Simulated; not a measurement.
# H2ISb: rigid scan of one bond length

How does the energy of H2ISb change as one bond is stretched? Wanted for H2ISb: a rigid scan of one bond length. SMILES: [SbH2][I].

Program: an electronic-structure code, driven from Python. Level of theory: r2SCAN0/def2-SVP. These are calculated values, not measurements.

## 1. The system

Bond lengths: Sb1–I2 2.721 Å, Sb1–H3 1.818 Å, Sb1–H4 1.713 Å. Angles: I2–Sb1–H3 93.2°, I2–Sb1–H4 91.3°, H3–Sb1–H4 91.4°.

No structure file is read: the coordinates are typed or built in the script.

## 2. Script

Input file scan_h2isb.py:

```python
# -*- coding: utf-8 -*-
"""Potential curve of H2ISb along one bond."""

import warnings

import dft as az
import numpy as np

GEOMETRY = """
Sb   -0.53300    0.16770    0.67540
I     2.15100    0.24310    0.23200
H    -0.92120    0.93240   -0.92810
H    -0.64120   -1.40350    0.00040
"""


def main():
    warnings.simplefilter("ignore", az.DeckWarning)

    geometry = az.Crystal.molecule()
    for line in GEOMETRY.strip().splitlines():
        symbol, *xyz = line.split()
        geometry = geometry.atom(symbol, [float(v) for v in xyz])

    symbols = [site.symbol for site in geometry.cartesian_sites]
    start = np.array([site.position_ang for site in geometry.cartesian_sites])
    axis = (start[2] - start[0]) / np.linalg.norm(start[2] - start[0])
    moving = [2]
    lengths, energies = [1.6, 1.673, 1.746, 1.818, 1.891, 1.964, 2.037, 2.146], []
    for length in lengths:
        xyz = start.copy()
        xyz[moving] += (length - np.linalg.norm(start[2] - start[0])) * axis
        point = az.Crystal.molecule()
        for symbol, place in zip(symbols, xyz):
            point = point.atom(symbol, place.tolist())
        model = point.calculation()
        model = model.basis(gaussian="def2-SVP").functional("r2scan0")
        data = model.run().report
        energies.append(data["free_energy_ev"])
        print(f"r = {length:6.3f} A  E = {energies[-1]:.5f} eV  <S^2> = {abs(data['mean_field']['state']['spin_squared']):.3f}")

    # quartic fit about the minimum
    fit = np.polynomial.Polynomial.fit(lengths, np.array(energies) - min(energies), 4).convert()
    roots = [r.real for r in fit.deriv().roots() if abs(r.imag) < 1e-9 and fit.deriv(2)(r.real) > 0]
    r_e = min(roots, key=lambda r: abs(r - lengths[int(np.argmin(energies))]))
    print(f"minimum of the fit at {r_e:.4f} A, force constant {fit.deriv(2)(r_e):.2f} eV/A^2")


if __name__ == "__main__":
    main()
```

## 3. Launch

Run with:

```console
python scan_h2isb.py
```

What it wrote:

```text
r =  1.600 A  E = -14675.51410 eV  <S^2> = 0.000
r =  1.673 A  E = -14675.60516 eV  <S^2> = 0.000
r =  1.746 A  E = -14675.60534 eV  <S^2> = 0.000
r =  1.818 A  E = -14675.53964 eV  <S^2> = 0.000
r =  1.891 A  E = -14675.42437 eV  <S^2> = 0.000
r =  1.964 A  E = -14675.27416 eV  <S^2> = 0.000
r =  2.037 A  E = -14675.09985 eV  <S^2> = 0.000
r =  2.146 A  E = -14674.81212 eV  <S^2> = 0.000
minimum of the fit at 1.7093 A, force constant 14.65 eV/A^2
```

It took 34 s on 1 thread of Arm Neoverse V1, shared host; peak memory 0.21 GiB.

## 4. What each run gave

One row for each of the 8 runs:

| run | distance (Å) | energy from run 3 (eV) | SCF cycles | CPU time (s) |
| --- | --- | --- | --- | --- |
| 1 | 1.60 | 0.0912 | 15 | 4.1 |
| 2 | 1.67 | 0.0002 | 15 | 4.1 |
| 3 | 1.75 | 0.0000 | 15 | 4.1 |
| 4 | 1.82 | 0.0657 | 15 | 4.1 |
| 5 | 1.89 | 0.1810 | 15 | 4.1 |
| 6 | 1.96 | 0.3312 | 15 | 4.1 |
| 7 | 2.04 | 0.5055 | 16 | 4.3 |
| 8 | 2.15 | 0.7932 | 15 | 4 |

## 5. Summary of results

```
                        quantity     value
bond length at the fit's minimum  1.7093 Å
                   runs compared         8
                 range of energy  0.793 eV
      lowest point, distance (Å)      1.75
```

In words: The lowest point, at 1.75, lies inside the range. The ends stand 0.0912 and 0.793 eV above it. The distance scanned is the script's pair 0, 2. Reading the output:
- The rest of the molecule is held rigid at a force-field or estimated start geometry, and the basis set is modest; single-reference methods fail as a bond breaks.
- def2 sets replace the cores of elements past krypton by effective core potentials.
- The orbitals are restricted, so S² is zero by construction.
